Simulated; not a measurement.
# Hg3Se2S: relaxing cell and atoms, part 2 of 3

Aim: for Hg3Se2S, 3 runs in a chain (relaxing cell and atoms).

DFT LDA, scalar-relativistic, plane waves, PAW.

**3. Relaxing cell and atoms: 1 GPa**

It takes the final geometry of step 2.

Contents of input.yaml:

```yaml
crystal:
  lattice:
    - [4.2247089404, 0.0, 0.0]
    - [-2.1123544702, 3.6587052659, 0.0]
    - [0.0, 0.0, 10.3717421483]
  atoms:
    - { symbol: Hg, position: [0.0, 0.0, 0.0096550778] }
    - { symbol: Hg, position: [0.3333333333, 0.6666666667, 0.3238963321] }
    - { symbol: Hg, position: [0.6666666667, 0.3333333333, 0.6673870031] }
    - { symbol: S, position: [0.0, 0.0, 0.2520234099] }
    - { symbol: Se, position: [0.3333333333, 0.6666666667, 0.5776683825] }
    - { symbol: Se, position: [0.6666666667, 0.3333333333, 0.9193697946] }
scf:
  occupations: { method: gaussian, width: 0.03 }
output:
  forces: true
  stress: true
  eigenvalues: true
  write_density: true
  write_potential: true
  elf: true
  volumetric_format: npy
kpoints:
  mp_grid: { grid: [9, 9, 4] }
hamiltonian:
  xc: lda
relax:
  f_tol: 0.005
  max_steps: 60
  cell: { stress_tol: 0.03, p_target: 1.0 }
```

Launch:

```
dft run input.yaml --threads 8 --pin off --max-ram 16384MiB --backend cpu --events-out ev --progress --plain --runs-dir out
```

Output:

```text
Warning: RAYON_NUM_THREADS=8 ignored (pool sized by the plan → 8); use --threads N
Engine: dft, x86_64-unknown-linux-gnu
Pseudopotentials: kind: paw
Pseudopotential: Hg, paw, valence charge 20, recommended cutoff 420 eV (normal), Hg.paw
Pseudopotential: S, paw, valence charge 6, recommended cutoff 420 eV (normal), S.paw
Pseudopotential: Se, paw, valence charge 16, recommended cutoff 420 eV (normal), Se.paw
Functional definition: SPW92
  exchange = slater_x
  correlation = pw_c
Crystal: 6 atoms, lattice volume = 160.316 Å³
Basis set: ecut = 420 eV, 3125 PW (Γ)
Bands: 59, of which v1, the nominal top of the filled ones, is band 49 counted from 1 (48 counted from 0)
Symmetry: 6 space group operations
Space group: P3m1 (ITA 156), of the structure as read, at distance tolerance 5.4e-5 Å
k-points: 43 of 324 (time reversal used)
Non-local potential: Hg, projectors of the file, l = 0: 3, l = 1: 2, l = 2: 2, l = 3: 1
Non-local potential: S, projectors of the file, l = 0: 2, l = 1: 2, l = 2: 2
Non-local potential: Se, projectors of the file, l = 0: 2, l = 1: 2, l = 2: 3, l = 3: 1
PAW form: soft (Blöchl's): semilocal exchange-correlation on the pseudo side does not see the compensation charge
PAW frozen core: Hg, regenerated for the run's functional, and the local potential with it (the file was generated under x = pbe(κ = 0.804, μ = 0.2195149727645171), c = pbe(β = 0.06672455060314922))
PAW frozen core: S, regenerated for the run's functional, and the local potential with it (the file was generated under x = pbe(κ = 0.804, μ = 0.2195149727645171), c = pbe(β = 0.06672455060314922))
PAW frozen core: Se, regenerated for the run's functional, and the local potential with it (the file was generated under x = pbe(κ = 0.804, μ = 0.2195149727645171), c = pbe(β = 0.06672455060314922))
PAW one-centre angular grid: Hg, 590 points (default); XC on 64 Gauss nodes
PAW one-centre angular grid: S, 110 points (default); XC on 64 Gauss nodes
PAW one-centre angular grid: Se, 590 points (default); XC on 64 Gauss nodes
Initial density: superposition of atomic densities (neutral atoms: chi_scale 0, normalization atom), corrected by the library's trained network
Initial wavefunctions: pseudopotential atomic-orbital guess
Functional: x = slater, c = lda
SCF iter   1: F=—  HF=-52204.397441 eV  |F-HF|=—  |Δ(HF+E_count)|=         —  Δρ=5.58e-3  dr2=5.36e-2  ethr=1.77e-3  ⟨swp⟩=6.1  Hψ=8941  notcnv=0  defer=4
preconditioner: auto → Resta (q_TF=auto, 2.513 Å⁻¹)  ε∞=5.0  [insulator: Δε(μ)=0.215 eV  Ē_g=10.759 eV  σ=0.030 eV  W_gap=0.50  n_scr=50 (ndim 8)  ℏωp=21.6 eV  f_vac=0.168  D(μ)=0.24/eV (n_scr^D=0)  ε∞_Penn≈5.0]
SCF iter   2: F=—  HF=-52204.387329 eV  |F-HF|=—  |Δ(HF+E_count)|=   1.01e-2  Δρ=2.91e-3  dr2=1.24e-2  ethr=5.47e-5  ⟨swp⟩=3.0  Hψ=4285  notcnv=0  defer=204
SCF iter   3: F=—  HF=-52204.384383 eV  |F-HF|=—  |Δ(HF+E_count)|=   2.95e-3  Δρ=7.07e-4  dr2=1.01e-3  ethr=1.26e-5  ⟨swp⟩=2.0  Hψ=2660  notcnv=0  defer=204
SCF iter   4: F=—  HF=-52204.384317 eV  |F-HF|=—  |Δ(HF+E_count)|=   6.55e-5  Δρ=1.99e-4  dr2=9.35e-5  ethr=1.03e-6  ⟨swp⟩=2.0  Hψ=3165  notcnv=0  defer=204
SCF iter   5: F=—  HF=-52204.384354 eV  |F-HF|=—  |Δ(HF+E_count)|=   3.71e-5  Δρ=8.91e-5  dr2=1.91e-5  ethr=9.54e-8  ⟨swp⟩=2.0  Hψ=3925  notcnv=0  defer=204
SCF iter   6: F=—  HF=-52204.384353 eV  |F-HF|=—  |Δ(HF+E_count)|=   7.79e-7  Δρ=2.72e-5  dr2=1.38e-6  ethr=1.95e-8  ⟨swp⟩=2.0  Hψ=3925  notcnv=0  defer=204
SCF iter   7: F=—  HF=-52204.384354 eV  |F-HF|=—  |Δ(HF+E_count)|=   4.84e-7  Δρ=7.91e-6  dr2=1.12e-7  ethr=1.41e-9  ⟨swp⟩=2.0  Hψ=3710  notcnv=0  defer=204
SCF iter   8: F=-52204.384354 eV  HF=-52204.384354 eV  |F-HF|=9.82e-10  |Δ(HF+E_count)|=   4.67e-8  Δρ=2.23e-6  dr2=7.39e-9  ethr=1.02e-10  ⟨swp⟩=12.6  Hψ=16589  notcnv=0
SCF 1 converged in 8 iterations: F = -52204.384354 eV  dr2 = 7.39e-9
relax step   1: F+E_penalty+E_count = -52204.38435400 eV  Δ(F+E_penalty+E_count) = +0.000e0 eV  max|allowed force component| = 2.264e-3 eV/Å  Δτ_max = 0.0000 Å  P = +0.001 GPa  Ω = 160.316 Å³  (8 SCF iters, dr2 threshold 1.00e-7 eV, accepted)
Crystal: 6 atoms, lattice volume = 156.705 Å³
Basis set: ecut = 420 eV, 2981 PW (Γ)
Initial density: handed on by an earlier stage of this run
Initial wavefunctions: those handed on with the density
iter 1 solved again at ethr=1.72e-6 eV; its pass at ethr=3.10e-3 eV (dr2=1.69e-3 eV) is discarded
SCF iter   1: F=—  HF=-52204.369105 eV  |F-HF|=—  |Δ(HF+E_count)|=         —  Δρ=7.93e-4  dr2=1.69e-3  ethr=1.72e-6  ⟨swp⟩=2.0  Hψ=10651  notcnv=0
preconditioner: auto → Resta (q_TF=auto, 2.523 Å⁻¹)  ε∞=5.0  [insulator: Δε(μ)=0.215 eV  Ē_g=10.897 eV  σ=0.030 eV  W_gap=0.50  n_scr=50 (ndim 8)  ℏωp=21.8 eV  f_vac=0.149  D(μ)=0.24/eV (n_scr^D=0)  ε∞_Penn≈5.0]
SCF iter   2: F=—  HF=-52204.368711 eV  |F-HF|=—  |Δ(HF+E_count)|=   3.94e-4  Δρ=3.31e-4  dr2=1.58e-4  ethr=1.72e-6  ⟨swp⟩=2.0  Hψ=2801  notcnv=0
SCF iter   3: F=—  HF=-52204.368687 eV  |F-HF|=—  |Δ(HF+E_count)|=   2.42e-5  Δρ=1.28e-4  dr2=2.54e-5  ethr=1.61e-7  ⟨swp⟩=2.5  Hψ=3518  notcnv=0
SCF iter   4: F=—  HF=-52204.368683 eV  |F-HF|=—  |Δ(HF+E_count)|=   3.73e-6  Δρ=2.67e-5  dr2=1.67e-6  ethr=2.59e-8  ⟨swp⟩=2.2  Hψ=4142  notcnv=0
SCF iter   5: F=-52204.368683 eV  HF=-52204.368683 eV  |F-HF|=5.82e-8  |Δ(HF+E_count)|=   8.50e-8  Δρ=1.06e-5  dr2=3.12e-7  ethr=6.12e-10  ⟨swp⟩=10.2  Hψ=20173  notcnv=0
SCF 2 converged in 5 iterations: F = -52204.368683 eV  dr2 = 3.12e-7
relax step   2: F+E_penalty+E_count = -52204.36868312 eV  Δ(F+E_penalty+E_count) = +1.567e-2 eV  max|allowed force component| = 4.026e-2 eV/Å  Δτ_max = 0.0040 Å  P = +1.467 GPa  Ω = 156.705 Å³  energy of the carried Pulay correction = +6.426e-4 eV  (5 SCF iters, dr2 threshold 6.00e-7 eV, accepted)
Crystal: 6 atoms, lattice volume = 157.826 Å³
Basis set: ecut = 420 eV, 3017 PW (Γ)
iter 1 solved again at ethr=4.71e-7 eV; its pass at ethr=3.10e-3 eV (dr2=4.61e-4 eV) is discarded
SCF iter   1: F=—  HF=-52204.377367 eV  |F-HF|=—  |Δ(HF+E_count)|=         —  Δρ=3.91e-4  dr2=4.60e-4  ethr=4.71e-7  ⟨swp⟩=2.2  Hψ=10562  notcnv=0
preconditioner: auto → Resta (q_TF=auto, 2.520 Å⁻¹)  ε∞=5.0  [insulator: Δε(μ)=0.219 eV  Ē_g=10.867 eV  σ=0.030 eV  W_gap=0.50  n_scr=50 (ndim 8)  ℏωp=21.7 eV  f_vac=0.152  D(μ)=0.24/eV (n_scr^D=0)  ε∞_Penn≈5.0]
SCF iter   2: F=—  HF=-52204.377276 eV  |F-HF|=—  |Δ(HF+E_count)|=   9.19e-5  Δρ=1.82e-4  dr2=4.29e-5  ethr=4.69e-7  ⟨swp⟩=2.0  Hψ=2730  notcnv=0
SCF iter   3: F=—  HF=-52204.377264 eV  |F-HF|=—  |Δ(HF+E_count)|=   1.11e-5  Δρ=6.63e-5  dr2=6.33e-6  ethr=4.37e-8  ⟨swp⟩=1.9  Hψ=2617  notcnv=0
SCF iter   4: F=-52204.377263 eV  HF=-52204.377263 eV  |F-HF|=1.84e-7  |Δ(HF+E_count)|=   1.49e-6  Δρ=1.21e-5  dr2=4.06e-7  ethr=6.05e-10  ⟨swp⟩=8.2  Hψ=18287  notcnv=0
SCF 3 converged in 4 iterations: F = -52204.377263 eV  dr2 = 4.06e-7
relax step   3: F+E_penalty+E_count = -52204.37726282 eV  Δ(F+E_penalty+E_count) = -8.580e-3 eV  max|allowed force component| = 7.175e-3 eV/Å  Δτ_max = 0.0055 Å  P = +0.984 GPa  Ω = 157.826 Å³  energy of the carried Pulay correction = +4.415e-4 eV  (4 SCF iters, dr2 threshold 5.93e-7 eV, accepted)
Crystal: 6 atoms, lattice volume = 157.785 Å³
iter 1 solved again at ethr=6.40e-9 eV; its pass at ethr=3.10e-3 eV (dr2=6.27e-6 eV) is discarded
SCF iter   1: F=—  HF=-52204.377023 eV  |F-HF|=—  |Δ(HF+E_count)|=         —  Δρ=6.05e-5  dr2=6.65e-6  ethr=6.40e-9  ⟨swp⟩=2.1  Hψ=9991  notcnv=0
preconditioner: auto → Resta (q_TF=auto, 2.520 Å⁻¹)  ε∞=5.0  [insulator: Δε(μ)=0.212 eV  Ē_g=10.866 eV  σ=0.030 eV  W_gap=0.50  n_scr=50 (ndim 8)  ℏωp=21.7 eV  f_vac=0.152  D(μ)=0.24/eV (n_scr^D=0)  ε∞_Penn≈5.0]
SCF iter   2: F=—  HF=-52204.377021 eV  |F-HF|=—  |Δ(HF+E_count)|=   1.67e-6  Δρ=2.85e-5  dr2=1.39e-6  ethr=6.40e-9  ⟨swp⟩=2.0  Hψ=2786  notcnv=0
SCF iter   3: F=—  HF=-52204.377021 eV  |F-HF|=—  |Δ(HF+E_count)|=   4.19e-7  Δρ=7.04e-6  dr2=1.53e-7  ethr=1.41e-9  ⟨swp⟩=2.0  Hψ=4128  notcnv=0
SCF iter   4: F=—  HF=-52204.377021 eV  |F-HF|=—  |Δ(HF+E_count)|=   2.65e-8  Δρ=2.65e-6  dr2=1.94e-8  ethr=1.56e-10  ⟨swp⟩=2.0  Hψ=4129  notcnv=0
SCF iter   5: F=-52204.377021 eV  HF=-52204.377021 eV  |F-HF|=9.09e-10  |Δ(HF+E_count)|=   3.55e-9  Δρ=8.37e-7  dr2=2.10e-9  ethr=3.28e-12  ⟨swp⟩=7.1  Hψ=13093  notcnv=0
SCF 4 converged in 5 iterations: F = -52204.377021 eV  dr2 = 2.10e-9
relax step   4: F+E_penalty+E_count = -52204.37702059 eV  Δ(F+E_penalty+E_count) = +2.422e-4 eV  max|allowed force component| = 1.271e-3 eV/Å  Δτ_max = 0.0009 Å  P = +1.000 GPa  Ω = 157.785 Å³  energy of the carried Pulay correction = +4.489e-4 eV  (5 SCF iters, dr2 threshold 3.22e-9 eV, accepted)
Initial wavefunctions: pseudopotential atomic-orbital guess (no wavefunctions were taken with the density)
iter 1 solved again at ethr=1.62e-7 eV; its pass at ethr=3.10e-3 eV (dr2=1.58e-4 eV) is discarded
SCF iter   1: F=—  HF=-52204.376563 eV  |F-HF|=—  |Δ(HF+E_count)|=         —  Δρ=2.53e-5  dr2=1.66e-7  ethr=1.62e-7  ⟨swp⟩=3.0  Hψ=15554  notcnv=0
SCF iter   2: F=—  HF=-52204.376572 eV  |F-HF|=—  |Δ(HF+E_count)|=   9.11e-6  Δρ=1.26e-5  dr2=4.00e-8  ethr=1.69e-10  ⟨swp⟩=2.0  Hψ=4570  notcnv=0
SCF iter   3: F=—  HF=-52204.376572 eV  |F-HF|=—  |Δ(HF+E_count)|=   4.21e-9  Δρ=3.10e-6  dr2=3.44e-9  ethr=4.08e-11  ⟨swp⟩=3.0  Hψ=4687  notcnv=0
SCF iter   4: F=—  HF=-52204.376572 eV  |F-HF|=—  |Δ(HF+E_count)|=  1.16e-10  Δρ=3.22e-7  dr2=1.95e-10  ethr=3.51e-12  ⟨swp⟩=2.3  Hψ=3955  notcnv=0
SCF iter   5: F=—  HF=-52204.376572 eV  |F-HF|=—  |Δ(HF+E_count)|=  5.82e-11  Δρ=1.24e-7  dr2=3.97e-11  ethr=1.00e-12  ⟨swp⟩=6.1  Hψ=10853  notcnv=0
SCF iter   6: F=-52204.376572 eV  HF=-52204.376572 eV  |F-HF|=1.46e-11  |Δ(HF+E_count)|=  1.46e-11  Δρ=3.07e-8  dr2=3.12e-12  ethr=1.00e-12  ⟨swp⟩=5.0  Hψ=10019  notcnv=0
SCF 5 converged in 6 iterations: F = -52204.376572 eV  dr2 = 3.12e-12
relax step   5: F+E_penalty+E_count = -52204.37657173 eV  Δ(F+E_penalty+E_count) = +4.489e-4 eV  max|allowed force component| = 1.276e-3 eV/Å  Δτ_max = 0.0000 Å  P = +1.001 GPa  Ω = 157.785 Å³  stress off target by 1.58e-3 GPa  SCF on the basis re-selected at this cell (its energy is not comparable with the rows above)  (6 SCF iters)
basis re-selected at this cell: Δ(F+E_penalty+E_count) = +4.489e-4 eV, ΔP = +0.001 GPa vs the last step (what re-selecting the basis moved, of the pressure what is left beyond the Pulay correction that the steps carried, after the strain that the cell walked since its last selection, with what the two solves' SCF thresholds leave and, on support functions, any second-order correction that the steps lacked; it is no measure of the basis error at this ecutwfc). This SCF's stress stands 1.58e-3 GPa from its target on what of the cell is left free (relax.cell.stress_tol is 3.00e-2 GPa) and its largest allowed force component is 1.28e-3 eV/Å (relax.f_tol is 5.00e-3 eV/Å): within both
SCF converged after 6 iterations
Free energy (F): -52204.376572 eV
Harris-Foulkes:  -52204.376572 eV  (|F-HF|=1.46e-11)
Internal energy: -52204.376466 eV  (E = F + TS)
E sigma→0 (E₀):  -52204.376519 eV
Entropy (-TS):   -0.000106 eV (-0.018 meV/atom)
Fermi energy:    8.939647 eV
--- Per-component energies (eV) ---
  E_band       = -2236.557411
  E_kinetic    = 2157.499800
  E_local      = -15209.731709  (includes V_loc(G=0)·N_el)
  E_nonlocal   = -906.021856
  E_hartree    = 6854.872312
  E_xc         = -959.659382
  E_vxc        = -1069.942342  (∫ρ·V_xc dr)
  E_paw        = -33187.410225  (= ΣΔE_a)
  E_vpaw       = -918.107391  (= ΣTr[D̂ρ^β])
  E_aug_tail   = 0.001403  (compensation charges beyond the density's cutoff)
  E_ewald      = -10960.243009
  E_core_change = 6.316200  (= ΣΔE_core)
  E_smearing   = -0.000106  (= −TS)
  E_closure    = 0.000000  (closes the sum)
  Σ components = -52204.376572   (vs F -52204.376572, Δ=0.00e0)
--- Forces (eV/Å), atoms counted from 1 ---
  atom   1  Hg    -0.00000000     0.00000000     0.00009254
  atom   2  Hg     0.00000000     0.00000000     0.00045878
  atom   3  Hg     0.00000000     0.00000000     0.00009659
  atom   4  S      0.00000000    -0.00000000    -0.00094619
  atom   5  Se     0.00000000    -0.00000000    -0.00096816
  atom   6  Se     0.00000000    -0.00000000     0.00127755
  max |Σ_I F_I| component: 1.11e-5 eV/Å
--- Stress (GPa, compression-positive) ---
        1.001584       0.000000       0.000000
        0.000000       1.001584      -0.000000
        0.000000      -0.000000       0.999084
  P = ⅓ Tr σ = 1.0008 GPa (10.008 kbar)
--- Band table (eV; the first three rows and the last of 43) ---
  k-point 0: bands = ["-105.8667", "-105.8149", "-105.8102", "-54.1832", "-54.1825", "-54.1825", "-54.1322", "-54.1322", "-54.1319", "-54.1317", "-54.1230", "-54.1230", "-38.8364", "-38.8312", "-38.8312", "-38.8221", "-38.8221", "-38.8022", "-38.7981", "-38.7981", "-38.7908", "-38.7908", "-4.7914", "-4.4254", "-4.3295", "1.4908", "1.4908", "1.5261", "1.6886", "1.6886", "1.7606", "1.7606", "1.9000", "1.9288", "2.3769", "2.3769", "2.4157", "2.4157", "2.4228", "2.4228", "4.5148", "4.6434", "7.8672", "7.8672", "7.9071", "8.2551", "8.2551", "8.8118", "8.9395", "8.9395", "9.9031", "10.1934", "14.3753", "14.3809", "14.3809", "14.5927", "14.8839", "15.0579", "15.0579"]
  k-point 1: bands = ["-105.8667", "-105.8149", "-105.8102", "-54.1832", "-54.1825", "-54.1825", "-54.1322", "-54.1322", "-54.1319", "-54.1317", "-54.1230", "-54.1230", "-38.8364", "-38.8312", "-38.8312", "-38.8221", "-38.8221", "-38.8022", "-38.7981", "-38.7981", "-38.7908", "-38.7908", "-4.7585", "-4.5240", "-4.2639", "1.4977", "1.4977", "1.5331", "1.6769", "1.6769", "1.6889", "1.7630", "1.7630", "2.2992", "2.3726", "2.3726", "2.4057", "2.4057", "2.4402", "2.4402", "3.6767", "5.5668", "7.4250", "7.8069", "7.8069", "8.3754", "8.3754", "8.8738", "8.8738", "9.1514", "9.8694", "10.1561", "14.0032", "14.2894", "14.4799", "14.4799", "14.9883", "14.9883", "15.2371"]
  k-point 2: bands = ["-105.8667", "-105.8149", "-105.8102", "-54.1832", "-54.1825", "-54.1825", "-54.1322", "-54.1322", "-54.1319", "-54.1317", "-54.1230", "-54.1230", "-38.8364", "-38.8312", "-38.8312", "-38.8221", "-38.8221", "-38.8022", "-38.7981", "-38.7981", "-38.7908", "-38.7908", "-4.6906", "-4.6278", "-4.2279", "1.5054", "1.5054", "1.5537", "1.5989", "1.6649", "1.6649", "1.7648", "1.7648", "2.3692", "2.3692", "2.4020", "2.4020", "2.4505", "2.4505", "2.7434", "3.0509", "6.4673", "6.6360", "7.7624", "7.7624", "8.5172", "8.5172", "8.7708", "8.7708", "9.4695", "9.7745", "10.1110", "13.7682", "14.1048", "14.6512", "14.6512", "14.8385", "14.8385", "15.2108"]
  k-point 42: bands = ["-105.8667", "-105.8149", "-105.8102", "-54.1831", "-54.1829", "-54.1829", "-54.1326", "-54.1325", "-54.1318", "-54.1317", "-54.1234", "-54.1233", "-38.8363", "-38.8313", "-38.8312", "-38.8221", "-38.8221", "-38.8021", "-38.7983", "-38.7981", "-38.7908", "-38.7907", "-4.1544", "-4.1198", "-4.0307", "1.7917", "1.8064", "1.8141", "1.8756", "1.9031", "1.9253", "2.2720", "2.2936", "2.3160", "2.3619", "2.3841", "2.3933", "2.8195", "2.9054", "2.9315", "3.4709", "3.5299", "3.5453", "5.7509", "6.1021", "6.1223", "6.7765", "6.9196", "7.0126", "11.9585", "12.0743", "12.1748", "13.7692", "13.8652", "14.1320", "14.7096", "14.9979", "15.1742", "16.8970"]
--- Relaxed structure (4 steps of the walk, 4 accepted, 1 SCFs on fresh bases) ---
  F+E_penalty+E_count = -52204.37657173 eV   max|allowed force component| = 1.276e-3 eV/Å   (the final SCF, on the basis selected at the relaxed cell)
  cell:  # Å, volume = 157.7848 Å³
    - [4.201914863601976, 0.0, 0.0]
    - [-2.100957431800988, 3.638965016418736, 8.301487308053566e-33]
    - [0.0, 2.3533157100145977e-32, 10.319054720318022]
  atoms:
    - { symbol: Hg, position: [-9.019341027249617e-34, -2.1786969619573784e-33, 0.009883234195042999] }
    - { symbol: Hg, position: [0.3333333333333333, 0.6666666666666666, 0.32369082047755987] }
    - { symbol: Hg, position: [0.6666666666666666, 0.3333333333333333, 0.6674564779815255] }
    - { symbol: S, position: [-1.2556770629226037e-33, -2.582267674373645e-33, 0.2522636623936751] }
    - { symbol: Se, position: [0.3333333333333333, 0.6666666666666666, 0.5774293769667839] }
    - { symbol: Se, position: [0.6666666666666666, 0.3333333333333333, 0.9192764279854128] }
```

Run time: 13 s. Hardware: 8 threads of Intel Xeon 6975P-C (Granite Rapids), shared host; peak memory 0.9 GiB.

Step by step:

| step | energy from step 1 (eV/cell) | largest force component (eV/Å) | pressure (GPa) | volume (Å³) |
| --- | --- | --- | --- | --- |
| 1 | 0.0000 | 0.0023 | 0.00 | 160.32 |
| 2 | 0.0157 | 0.0403 | 1.47 | 156.70 |
| 3 | 0.0071 | 0.0072 | 0.98 | 157.83 |
| 4 | 0.0073 | 0.0013 | 1.00 | 157.78 |
| 5 | 0.0078 | 0.0013 | 1.00 | 157.78 |

Step 1 is the start. Step 5 repeats the geometry before it on a plane-wave basis chosen anew for that cell, so its energy need not be comparable with the rows above.

«Before» is this run's own start.

|  | before | after | change |
| --- | --- | --- | --- |
| a (Å) | 4.225 | 4.202 | -0.5 % |
| b (Å) | 4.225 | 4.202 | -0.5 % |
| c (Å) | 10.372 | 10.319 | -0.5 % |
| volume (Å³/atom) | 26.72 | 26.30 | -1.6 % |
| shortest distance (Å) | 2.514 | 2.501 | -0.5 % |
| space group (0.01 Å) | P3m1 | P3m1 | same |

The run keeps the 6 symmetry operations of the start, so it could not have lowered the symmetry.

[end of part 2 of 3]
